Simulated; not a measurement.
# LuPd: one cell under several functionals

How much do pressure and electronic structure of LuPd hang on the functional? The cell is held and solved under LDA, PBEsol, r²SCAN. Some runs scale the volume too.

Program: an electronic-structure code. Level of theory: DFT, scalar-relativistic, functionals as named in each step. These are calculated values, not measurements.

### Step 1. Starting point

The structure is cubic, space group Pm-3m (No. 221). The conventional cell has a = 3.415 Å, b = 3.415 Å, c = 3.415 Å, α = 90.00°, β = 90.00°, γ = 90.00°. Lu (site symmetry m-3m) is surrounded by 8 Pd at 2.96 Å. Pd (site symmetry m-3m) is surrounded by 8 Lu at 2.96 Å.

As a file:

```
Lu Pd
1.0
     3.41500    0.00000    0.00000
     0.00000    3.41500    0.00000
     0.00000    0.00000    3.41500
Lu Pd
1 1
Direct
  0.00000 0.00000 0.00000
  0.50000 0.50000 0.50000
```

Atoms are numbered in the order of the input: Lu1, Pd2.

### Step 2. LDA, LAPW

input.yaml

```yaml
crystal:
  lattice:
    - [3.415, 0.0, 0.0]
    - [0.0, 3.415, 0.0]
    - [0.0, 0.0, 3.415]
  atoms:
    - { symbol: Lu, position: [0.0, 0.0, 0.0] }
    - { symbol: Pd, position: [0.5, 0.5, 0.5] }
kpoints:
  mp_grid: { grid: [12, 12, 12] }
  band_path:
    path:
      - [0.0, 0.0, 0.0]
      - [0.0, 0.5, 0.0]
      - [0.5, 0.5, 0.0]
      - [0.0, 0.0, 0.0]
      - [0.5, 0.5, 0.5]
      - [0.0, 0.5, 0.0]
      - [0.5, 0.5, 0.5]
      - [0.5, 0.5, 0.0]
    npoints: 5
scf:
  occupations: { method: fermi_dirac, width: 0.08 }
hamiltonian:
  xc: lda
  pseudopotentials: { kind: all_electron, lapw: { basis_error: 0.00025 } }
output:
  forces: true
  stress: true
  eigenvalues: true
```

Standard output, shortened:

```text
LAPW: plane waves up to 8.515 Å⁻¹, error target 2.5e-4 eV per atom; small_component_spin mean_spin; Pd in spheres of 1.441 Å, 28 of its electrons in bands, Dirac shells []; Lu in spheres of 1.517 Å, 41 of its electrons in bands, Dirac shells []
[...]
Pseudopotentials: kind: all_electron
Pseudopotential: Lu, LAPW, valence charge 41, Koelling and Harmon's equation, gaussian nucleus
Pseudopotential: Pd, LAPW, valence charge 28, Koelling and Harmon's equation, gaussian nucleus
Functional definition: SPW92
[...]
Crystal: 2 atoms, lattice volume = 39.826 Å³
Basis set: ecut = 276.23677958441687 eV, 437 PW (Γ), exchange–correlation at level 2
Bands: 42, of which v1, the nominal top of the filled ones, is band 35 counted from 1 (34 counted from 0)
Symmetry: 48 space group operations
Space group: Pm-3m (ITA 221), of the structure as read, at distance tolerance 3.4e-5 Å
k-points: 84 of 1728
[...]
SCF iter   1: F=—  HF=-533187.086463 eV  |F-HF|=—  |Δ(HF+E_count)|=         —  Δρ=8.16e-2  dr2=4.33e0  ethr=6.27e-3  ⟨swp⟩=2.0  Hψ=20261  notcnv=0
[...]
the basis was enlarged: its passes take 215.6 KiB over the memory plan, 1 of 1 planned eigensolver slots
[...]
SCF iter  14: F=-533184.179643 eV  HF=-533184.179643 eV  |F-HF|=9.43e-9  |Δ(HF+E_count)|=   5.23e-8  Δρ=3.34e-6  dr2=5.64e-9  ethr=1.35e-10  ⟨swp⟩=2.0  Hψ=10449  notcnv=0
[...]
NSCF: frozen V_eff on 36 k-points
SCF converged after 14 iterations
Free energy (F): -533184.179643 eV
[...]
E sigma→0 (E₀):  -533184.168029 eV
Entropy (-TS):   -0.023229 eV (-11.614 meV/atom)
Fermi energy:    19.167413 eV
[...]
--- Forces (eV/Å), atoms counted from 1 ---
  atom   1  Lu    -0.00000000     0.00000000    -0.00000000
  atom   2  Pd     0.00000000    -0.00000000    -0.00000000
[...]
--- Stress (GPa, compression-positive) ---
       -6.376221       0.000000       0.000000
        0.000000      -6.376221       0.000000
        0.000000       0.000000      -6.376221
  P = ⅓ Tr σ = -6.3762 GPa (-63.762 kbar)
--- Band table (eV; the first three rows and the last of 84) ---
[...]
```

It took 45 s on 1 thread, shared host.

Read from it: pressure -6.38 GPa; no gap.

### Step 3. LDA, PAW

input.yaml: that of step 2 with these lines changed.

```diff
@@ -25,3 +25,3 @@
   xc: lda
-  pseudopotentials: { kind: all_electron, lapw: { basis_error: 0.00025 } }
+  pseudopotentials: { kind: paw }
 output:
@@ -30 +30,2 @@
   eigenvalues: true
+  efg: { contact_densities: true }
```

Standard output, shortened:

```text
Pd, Lu: output.efg is read without spin–orbit coupling, which moves field gradients at and beside such atoms by some per cent and up to a factor of two; PAW files take it under magnetization.noncollinear and magnetization.spin_orbit
[...]
Pseudopotentials: kind: paw
Pseudopotential: Lu, paw, valence charge 25, recommended cutoff 420 eV (normal)
Pseudopotential: Pd, paw, valence charge 18, recommended cutoff 420 eV (normal)
[... 1 set-up line as earlier in the session ...]
[...]
Crystal: 2 atoms, lattice volume = 39.826 Å³
Basis set: ecut = 420 eV, 751 PW (Γ)
Bands: 26, of which v1, the nominal top of the filled ones, is band 22 counted from 1 (21 counted from 0)
[... 2 set-up lines as earlier in the session ...]
k-points: 84 of 1728
[...]
Free energy (F): -21339.396491 eV
[...]
E sigma→0 (E₀):  -21339.384873 eV
Entropy (-TS):   -0.023236 eV (-11.618 meV/atom)
Fermi energy:    17.604553 eV
[...]
--- Forces (eV/Å), atoms counted from 1 ---
  atom   1  Lu     0.00000000    -0.00000000    -0.00000000
  atom   2  Pd     0.00000000    -0.00000000    -0.00000000
[...]
--- Stress (GPa, compression-positive) ---
       -6.373375       0.000000       0.000000
        0.000000      -6.373375       0.000000
        0.000000       0.000000      -6.373375
  P = ⅓ Tr σ = -6.3734 GPa (-63.734 kbar)
--- PAW observables at the nuclei: V_zz in 10²¹ V/m², potentials from the cell's mean, atoms counted from 1 ---
  atom   1  Lu V_zz =    +0.000000   η = 0.0000   by run symmetry: forbidden
            electrostatic potential = -13873.881923 V   contact ρ = 6938677.015467 e/Å³
  atom   2  Pd V_zz =    +0.000000   η = 0.0000   by run symmetry: forbidden
            electrostatic potential = -7252.844993 V   contact ρ = 862136.828436 e/Å³
--- Band table (eV; the first three rows and the last of 84) ---
[... band rows left out ...]
[...]
```

Wall time 6.3 s (1 thread, shared host).

Read from it: pressure -6.37 GPa; no gap.

### Step 4. PBEsol, LAPW

input.yaml: that of step 3 with these lines changed.

```diff
@@ -24,4 +24,4 @@
 hamiltonian:
-  xc: lda
-  pseudopotentials: { kind: paw }
+  xc: pbesol
+  pseudopotentials: { kind: all_electron, lapw: { basis_error: 0.00025 } }
 output:
@@ -30,2 +30 @@
   eigenvalues: true
-  efg: { contact_densities: true }
```

Standard output, shortened:

```text
LAPW: plane waves up to 8.518 Å⁻¹, error target 2.5e-4 eV per atom; small_component_spin mean_spin; Pd in spheres of 1.441 Å, 28 of its electrons in bands, Dirac shells []; Lu in spheres of 1.517 Å, 41 of its electrons in bands, Dirac shells []
[...]
[... 3 set-up lines as earlier in the session ...]
Functional definition: PBEsol
[...]
Crystal: 2 atoms, lattice volume = 39.826 Å³
Basis set: ecut = 276.44330874379006 eV, 437 PW (Γ), exchange–correlation at level 2
Bands: 42, of which v1, the nominal top of the filled ones, is band 35 counted from 1 (34 counted from 0)
[... 2 set-up lines as earlier in the session ...]
k-points: 84 of 1728
[...]
the basis was enlarged: its passes take 266.2 KiB over the memory plan, 1 of 1 planned eigensolver slots
[...]
SCF iter  13: F=-533364.452420 eV  HF=-533364.452420 eV  |F-HF|=4.71e-8  |Δ(HF+E_count)|=   5.87e-7  Δρ=1.25e-5  dr2=6.14e-8  ethr=7.97e-10  ⟨swp⟩=2.0  Hψ=10445  notcnv=0
[...]
NSCF: frozen V_eff on 36 k-points
SCF converged after 13 iterations
Free energy (F): -533364.452420 eV
[...]
E sigma→0 (E₀):  -533364.440815 eV
Entropy (-TS):   -0.023209 eV (-11.605 meV/atom)
Fermi energy:    19.358492 eV
[...]
--- Forces (eV/Å), atoms counted from 1 ---
  atom   1  Lu    -0.00000000     0.00000000     0.00000000
  atom   2  Pd     0.00000000    -0.00000000     0.00000000
[...]
--- Stress (GPa, compression-positive) ---
       -2.382520       0.000000       0.000000
        0.000000      -2.382520       0.000000
        0.000000       0.000000      -2.382520
  P = ⅓ Tr σ = -2.3825 GPa (-23.825 kbar)
--- Band table (eV; the first three rows and the last of 84) ---
[...]
```

It took 43 s on 1 thread, shared host.

Read from it: pressure -2.38 GPa; no gap.

### Step 5. PBEsol, PAW

input.yaml: that of step 4 with these lines changed.

```diff
@@ -25,3 +25,3 @@
   xc: pbesol
-  pseudopotentials: { kind: all_electron, lapw: { basis_error: 0.00025 } }
+  pseudopotentials: { kind: paw }
 output:
@@ -30 +30,2 @@
   eigenvalues: true
+  efg: { contact_densities: true }
```

Standard output, shortened:

```text
Pd, Lu: output.efg is read without spin–orbit coupling, which moves field gradients at and beside such atoms by some per cent and up to a factor of two; PAW files take it under magnetization.noncollinear and magnetization.spin_orbit
[...]
[... 4 set-up lines as earlier in the session ...]
[...]
Crystal: 2 atoms, lattice volume = 39.826 Å³
Basis set: ecut = 420 eV, 751 PW (Γ), exchange–correlation on 48×48×48 points (8 copies of the dense FFT grid, shifted against one another)
Bands: 26, of which v1, the nominal top of the filled ones, is band 22 counted from 1 (21 counted from 0)
[... 2 set-up lines as earlier in the session ...]
k-points: 84 of 1728
[...]
Free energy (F): -21519.952673 eV
[...]
E sigma→0 (E₀):  -21519.941067 eV
Entropy (-TS):   -0.023212 eV (-11.606 meV/atom)
Fermi energy:    17.798159 eV
[...]
--- Forces (eV/Å), atoms counted from 1 ---
  atom   1  Lu    -0.00000000    -0.00000000    -0.00000000
  atom   2  Pd     0.00000000    -0.00000000    -0.00000000
[...]
--- Stress (GPa, compression-positive) ---
       -2.384513       0.000000       0.000000
        0.000000      -2.384513       0.000000
        0.000000       0.000000      -2.384513
  P = ⅓ Tr σ = -2.3845 GPa (-23.845 kbar)
--- PAW observables at the nuclei: V_zz in 10²¹ V/m², potentials from the cell's mean, atoms counted from 1 ---
  atom   1  Lu V_zz =    +0.000000   η = 0.0000   by run symmetry: forbidden
            electrostatic potential = -13873.685203 V   contact ρ = 6956099.642780 e/Å³
  atom   2  Pd V_zz =    +0.000000   η = 0.0000   by run symmetry: forbidden
            electrostatic potential = -7252.737848 V   contact ρ = 864383.953729 e/Å³
--- Band table (eV; the first three rows and the last of 84) ---
[... band rows left out ...]
[...]
```

Wall time 6.8 s (1 thread, shared host).

In short: pressure -2.38 GPa; no gap.

### Step 6. PBEsol, LAPW, volume × 0.96

input.yaml

```yaml
crystal:
  lattice:
    - [3.3688456935, 0.0, 0.0]
    - [0.0, 3.3688456935, 0.0]
    - [0.0, 0.0, 3.3688456935]
  atoms:
    - { symbol: Lu, position: [0.0, 0.0, 0.0] }
    - { symbol: Pd, position: [0.5, 0.5, 0.5] }
kpoints:
  mp_grid: { grid: [12, 12, 12] }
scf:
  occupations: { method: fermi_dirac, width: 0.08 }
hamiltonian:
  xc: pbesol
  pseudopotentials: { kind: all_electron, lapw: { basis_error: 0.00025 } }
output:
  forces: true
  stress: true
  eigenvalues: true
```

Standard output, shortened:

```text
LAPW: plane waves up to 8.656 Å⁻¹, error target 2.5e-4 eV per atom; small_component_spin mean_spin; Pd in spheres of 1.420 Å, 28 of its electrons in bands, Dirac shells []; Lu in spheres of 1.497 Å, 41 of its electrons in bands, Dirac shells []
[...]
[... 4 set-up lines as earlier in the session ...]
[...]
Crystal: 2 atoms, lattice volume = 38.233 Å³
Basis set: ecut = 285.4856384152572 eV, 437 PW (Γ), exchange–correlation at level 2
Bands: 42, of which v1, the nominal top of the filled ones, is band 35 counted from 1 (34 counted from 0)
[... 2 set-up lines as earlier in the session ...]
k-points: 84 of 1728
[...]
SCF iter   1: F=—  HF=-533367.630023 eV  |F-HF|=—  |Δ(HF+E_count)|=         —  Δρ=9.17e-2  dr2=5.23e0  ethr=7.58e-3  ⟨swp⟩=2.0  Hψ=20272  notcnv=0
[...]
the basis was enlarged: its passes take 266.2 KiB over the memory plan, 1 of 1 planned eigensolver slots
[...]
SCF iter  12: F=-533364.454149 eV  HF=-533364.454149 eV  |F-HF|=2.81e-8  |Δ(HF+E_count)|=   5.40e-8  Δρ=8.99e-6  dr2=2.78e-8  ethr=4.31e-10  ⟨swp⟩=2.0  Hψ=10423  notcnv=0
[...]
SCF converged after 12 iterations
Free energy (F): -533364.454149 eV
[...]
E sigma→0 (E₀):  -533364.442785 eV
Entropy (-TS):   -0.022729 eV (-11.364 meV/atom)
Fermi energy:    20.304785 eV
[...]
--- Forces (eV/Å), atoms counted from 1 ---
  atom   1  Lu    -0.00000000    -0.00000000    -0.00000000
  atom   2  Pd     0.00000000    -0.00000000    -0.00000000
[...]
--- Stress (GPa, compression-positive) ---
        2.205607       0.000000       0.000000
        0.000000       2.205607       0.000000
        0.000000       0.000000       2.205607
  P = ⅓ Tr σ = 2.2056 GPa (22.056 kbar)
--- Band table (eV; the first three rows and the last of 84) ---
[...]
```

Wall time 40 s (1 thread, shared host).

Read from it: pressure 2.21 GPa; no gap.

(Part 1 of 2 ends here.)
